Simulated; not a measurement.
# CH₄ClOSi+: geometry optimisation

Aim: relax CH₄ClOSi+ at this level.

Computed with an electronic-structure code. Level: RKS PBE0-D4/def2-TZVP.

### 1 The starting structure

SMILES `O[SiH+]CCl`, 8 atoms, charge 1, spin multiplicity 1.

Atoms are counted from 1 here; the program's logs count them from 0.

Bond lengths: O1–Si2 1.614 Å, O1–H5 0.977 Å, Si2–C3 1.852 Å, Si2–Cl4 2.310 Å, Si2–H6 1.477 Å, C3–Cl4 1.891 Å, C3–H7 1.107 Å, C3–H8 1.106 Å. Angles: Si2–O1–H5 128.3°, O1–Si2–C3 125.0°, O1–Si2–Cl4 116.8°, O1–Si2–H6 112.5°, C3–Si2–Cl4 52.7°, C3–Si2–H6 122.1°, Cl4–Si2–H6 107.5°, Si2–C3–Cl4 76.2°, Si2–C3–H7 120.1°, Si2–C3–H8 121.1°, Cl4–C3–H7 108.4°, Cl4–C3–H8 108.5°, H7–C3–H8 113.7°, Si2–Cl4–C3 51.1°.

As a file:

```csv
atom,x (Å),y (Å),z (Å)
O1,0.4164,1.5932,-1.0617
Si2,0.1156,0.7232,0.2637
C3,-0.5463,-1.0060,0.2720
Cl4,1.3146,-1.2349,0.5177
H5,0.3309,1.3228,-1.9966
H6,0.2765,1.5078,1.5048
H7,-1.0668,-1.3959,1.1673
H8,-0.8408,-1.5102,-0.6672
```

### 2 Relaxation

input.yaml

```yaml
crystal:
  periodic: [false, false, false]
  atoms:
    - { symbol: O, position_ang: [0.416417, 1.593184, -1.061713] }
    - { symbol: Si, position_ang: [0.115559, 0.723157, 0.263736] }
    - { symbol: C, position_ang: [-0.546342, -1.006001, 0.272035] }
    - { symbol: Cl, position_ang: [1.314622, -1.234865, 0.517707] }
    - { symbol: H, position_ang: [0.330891, 1.32275, -1.996625] }
    - { symbol: H, position_ang: [0.27647, 1.507841, 1.504818] }
    - { symbol: H, position_ang: [-1.06683, -1.395877, 1.16728] }
    - { symbol: H, position_ang: [-0.840766, -1.510188, -0.667238] }
total_charge: 1
basis:
  gaussian: { orbitals: def2-TZVP }
hamiltonian:
  xc: pbe0
  dispersion: d4
output:
  forces: true
relax:
  f_tol: 0.003
  max_steps: 120
```

On the command line:

```
$ dft run input.yaml --threads 1 --pin off --max-ram 2560MiB --backend cpu --events-out ev --progress --plain --runs-dir out
```

The program printed:

```text
Warning: RAYON_NUM_THREADS=1 ignored (pool sized by the plan → 1); use --threads N
The last accepted step is kept in <dir> (removed where the run ends without a failure and the disk answers)
Engine: dft, aarch64-unknown-linux-gnu
Functional definition: PBE0
  parameter a = 0.25
  parameter kappa = 0.804
  parameter beta = 0.06672455060314922
  exchange = (1 - a)*pbe_x(kappa = kappa, mu = beta*pi^2/3) + a*exact_x
  correlation = pbe_c(beta = beta)
1043 factors; their error is unknown
mean field evaluation 1: about -23520.6526 eV, gradient 8.6e1 eV
mean field evaluation 2: about -23493.6262 eV, gradient 1.4e2 eV
mean field evaluation 4: about -23533.3752 eV, gradient 1.1e1 eV
mean field evaluation 8: about -23533.6632 eV, gradient 1.9e-1 eV
mean field evaluation 16: about -23533.7316 eV, gradient 2.1e-4 eV
mean field -23533.73157728 eV, -864.8486837289 hartree, gradient 3.6e-5 eV, S^2 0.000000; 0 other end points of the search recorded, 0 dependent functions left out
the calculation of the forces begins
reference -23533.73160521 eV, -864.8486847554 hartree; 24, 24 occupied and 136, 136 virtual orbitals, 1043 factors
relax step   1: F+E_penalty+E_count = -23533.85631267 eV  Δ(F+E_penalty+E_count) = +0.000e0 eV  max|allowed force component| = 8.783e-1 eV/Å  Δτ_max = 0.0000 Å  (27 SCF iters, accepted)
these checks for a lower state are left out or cut short: starts, cluster_reference, orbital_swaps, neighbouring_geometries, increment
1043 factors; their error is unknown
mean field -23533.78928236 eV, -864.8508043516 hartree, gradient 1.7e-5 eV, S^2 0.000000; 0 other end points of the search recorded, 0 dependent functions left out
the calculation of the forces begins
reference -23533.78931008 eV, -864.8508053703 hartree; 24, 24 occupied and 136, 136 virtual orbitals, 1043 factors
relax step   2: F+E_penalty+E_count = -23533.91435061 eV  Δ(F+E_penalty+E_count) = -5.804e-2 eV  max|allowed force component| = 4.834e-1 eV/Å  Δτ_max = 0.0326 Å  (31 SCF iters, accepted)
these checks for a lower state are left out or cut short: starts, cluster_reference, orbital_swaps, neighbouring_geometries, increment
1043 factors; their error is unknown
mean field evaluation 32: about -23533.8057 eV, gradient 1.7e-5 eV
mean field -23533.80570013 eV, -864.8514076932 hartree, gradient 1.7e-5 eV, S^2 0.000000; 0 other end points of the search recorded, 0 dependent functions left out
the calculation of the forces begins
reference -23533.80572769 eV, -864.8514087061 hartree; 24, 24 occupied and 136, 136 virtual orbitals, 1043 factors
relax step   3: F+E_penalty+E_count = -23533.93117325 eV  Δ(F+E_penalty+E_count) = -1.682e-2 eV  max|allowed force component| = 6.726e-2 eV/Å  Δτ_max = 0.0327 Å  (30 SCF iters, accepted)
these checks for a lower state are left out or cut short: starts, cluster_reference, orbital_swaps, neighbouring_geometries, increment
1043 factors; their error is unknown
mean field -23533.80647848 eV, -864.8514362972 hartree, gradient 1.6e-5 eV, S^2 0.000000; 0 other end points of the search recorded, 0 dependent functions left out
the calculation of the forces begins
reference -23533.80650604 eV, -864.8514373098 hartree; 24, 24 occupied and 136, 136 virtual orbitals, 1043 factors
relax step   4: F+E_penalty+E_count = -23533.93193842 eV  Δ(F+E_penalty+E_count) = -7.652e-4 eV  max|allowed force component| = 5.700e-2 eV/Å  Δτ_max = 0.0092 Å  (31 SCF iters, accepted)
these checks for a lower state are left out or cut short: starts, cluster_reference, orbital_swaps, neighbouring_geometries, increment
1043 factors; their error is unknown
mean field -23533.80651156 eV, -864.8514375127 hartree, gradient 1.7e-5 eV, S^2 0.000000; 0 other end points of the search recorded, 0 dependent functions left out
the calculation of the forces begins
reference -23533.80653911 eV, -864.8514385252 hartree; 24, 24 occupied and 136, 136 virtual orbitals, 1043 factors
relax step   5: F+E_penalty+E_count = -23533.93201800 eV  Δ(F+E_penalty+E_count) = -7.958e-5 eV  max|allowed force component| = 1.640e-1 eV/Å  Δτ_max = 0.0150 Å  (30 SCF iters, accepted)
these checks for a lower state are left out or cut short: starts, cluster_reference, orbital_swaps, neighbouring_geometries, increment
1043 factors; their error is unknown
mean field -23533.80696500 eV, -864.8514541765 hartree, gradient 1.7e-5 eV, S^2 0.000000; 0 other end points of the search recorded, 0 dependent functions left out
the calculation of the forces begins
reference -23533.80699257 eV, -864.8514551896 hartree; 24, 24 occupied and 136, 136 virtual orbitals, 1043 factors
relax step   6: F+E_penalty+E_count = -23533.93244579 eV  Δ(F+E_penalty+E_count) = -4.278e-4 eV  max|allowed force component| = 2.417e-2 eV/Å  Δτ_max = 0.0153 Å  (30 SCF iters, accepted)
these checks for a lower state are left out or cut short: starts, cluster_reference, orbital_swaps, neighbouring_geometries, increment
1043 factors; their error is unknown
mean field -23533.80705264 eV, -864.8514573971 hartree, gradient 1.7e-5 eV, S^2 0.000000; 0 other end points of the search recorded, 0 dependent functions left out
the calculation of the forces begins
reference -23533.80708021 eV, -864.8514584103 hartree; 24, 24 occupied and 136, 136 virtual orbitals, 1043 factors
relax step   7: F+E_penalty+E_count = -23533.93248995 eV  Δ(F+E_penalty+E_count) = -4.416e-5 eV  max|allowed force component| = 3.659e-2 eV/Å  Δτ_max = 0.0164 Å  (30 SCF iters, accepted)
these checks for a lower state are left out or cut short: starts, cluster_reference, orbital_swaps, neighbouring_geometries, increment
1043 factors; their error is unknown
mean field evaluation 64: about -23533.8072 eV, gradient 8.1e-5 eV
mean field -23533.80721231 eV, -864.8514632649 hartree, gradient 1.7e-5 eV, S^2 0.000000; 0 other end points of the search recorded, 0 dependent functions left out
the calculation of the forces begins
reference -23533.80723988 eV, -864.8514642780 hartree; 24, 24 occupied and 136, 136 virtual orbitals, 1043 factors
relax step   8: F+E_penalty+E_count = -23533.93266019 eV  Δ(F+E_penalty+E_count) = -1.702e-4 eV  max|allowed force component| = 4.200e-3 eV/Å  Δτ_max = 0.0077 Å  (31 SCF iters, accepted)
these checks for a lower state are left out or cut short: starts, cluster_reference, orbital_swaps, neighbouring_geometries, increment
1043 factors; their error is unknown
mean field -23533.80721394 eV, -864.8514633248 hartree, gradient 1.7e-5 eV, S^2 0.000000; 0 other end points of the search recorded, 0 dependent functions left out
the calculation of the forces begins
reference -23533.80724151 eV, -864.8514643380 hartree; 24, 24 occupied and 136, 136 virtual orbitals, 1043 factors
relax step   9: F+E_penalty+E_count = -23533.93266287 eV  Δ(F+E_penalty+E_count) = -2.674e-6 eV  max|allowed force component| = 1.354e-3 eV/Å  Δτ_max = 0.0011 Å  (32 SCF iters, accepted)
1043 factors; their error is unknown
mean field evaluation 96: about -23533.8072 eV, gradient 5.7e-4 eV
mean field -23533.80721394 eV, -864.8514633248 hartree, gradient 1.7e-5 eV, S^2 0.000000; 1 other end points of the search recorded, 0 dependent functions left out
the calculation of the forces begins
reference -23533.80724151 eV, -864.8514643380 hartree; 24, 24 occupied and 136, 136 virtual orbitals, 1043 factors
Total energy: -23533.93269044 eV, -864.8560745010 hartree
Atom 0 at     0.404076     1.552433    -1.044814 Å, force    -0.000525     0.000803     0.000986 eV/Å
Atom 1 at     0.134693     0.707542     0.260567 Å, force     0.000652    -0.000049    -0.000500 eV/Å
Atom 2 at    -0.555861    -0.986205     0.267873 Å, force     0.001025    -0.000422    -0.001002 eV/Å
Atom 3 at     1.292355    -1.181196     0.492442 Å, force    -0.001354     0.000274     0.000103 eV/Å
Atom 4 at     0.341943     1.295817    -1.969277 Å, force     0.000351    -0.000523    -0.000399 eV/Å
Atom 5 at     0.263515     1.478041     1.494340 Å, force    -0.000116    -0.000185    -0.000178 eV/Å
Atom 6 at    -1.044471    -1.381321     1.154772 Å, force     0.000235    -0.000008     0.000482 eV/Å
Atom 7 at    -0.836229    -1.485110    -0.655904 Å, force    -0.000269     0.000111     0.000509 eV/Å
Dipole moment:    -0.450134    -0.085342    -0.125440 e Å
```

Wall time 66 s (1 thread of Arm Neoverse V1, shared host); peak memory 0.32 GiB.

Step by step:

```csv
step,energy from step 1 (eV),largest force component (eV/Å)
1,0.0000,0.8783
2,-0.0580,0.4834
3,-0.0749,0.0673
4,-0.0756,0.0570
5,-0.0757,0.1640
6,-0.0761,0.0242
7,-0.0762,0.0366
8,-0.0763,0.0042
9,-0.0763,0.0014
```

Close pairs (by a distance rule), those that changed most:

```csv
bond,before (Å),after (Å),change (Å)
Si2–Cl4,2.310,2.227,-0.083
O1–Si2,1.614,1.578,-0.036
Si2–C3,1.852,1.829,-0.022
C3–H7,1.107,1.087,-0.020
C3–H8,1.106,1.087,-0.019
C3–Cl4,1.891,1.872,-0.019
Si2–H6,1.477,1.460,-0.017
O1–H5,0.977,0.961,-0.016
```

### 3 Outcome

```
             quantity      value
        energy gained  0.0763 eV
root mean square move    0.038 Å
```

**Reading.** Bond lengths: O1–Si2 1.578 Å, O1–H5 0.961 Å, Si2–C3 1.829 Å, Si2–Cl4 2.227 Å, Si2–H6 1.460 Å, C3–Cl4 1.872 Å, C3–H7 1.087 Å, C3–H8 1.087 Å. Angles: Si2–O1–H5 129.9°, O1–Si2–C3 124.3°, O1–Si2–Cl4 116.8°, O1–Si2–H6 113.7°, C3–Si2–Cl4 53.9°, C3–Si2–H6 121.2°, Cl4–Si2–H6 108.3°, Si2–C3–Cl4 74.0°, Si2–C3–H7 120.6°, Si2–C3–H8 121.3°, Cl4–C3–H7 107.9°, Cl4–C3–H8 108.0°, H7–C3–H8 114.3°, Si2–Cl4–C3 52.1°. No frequencies were computed here.
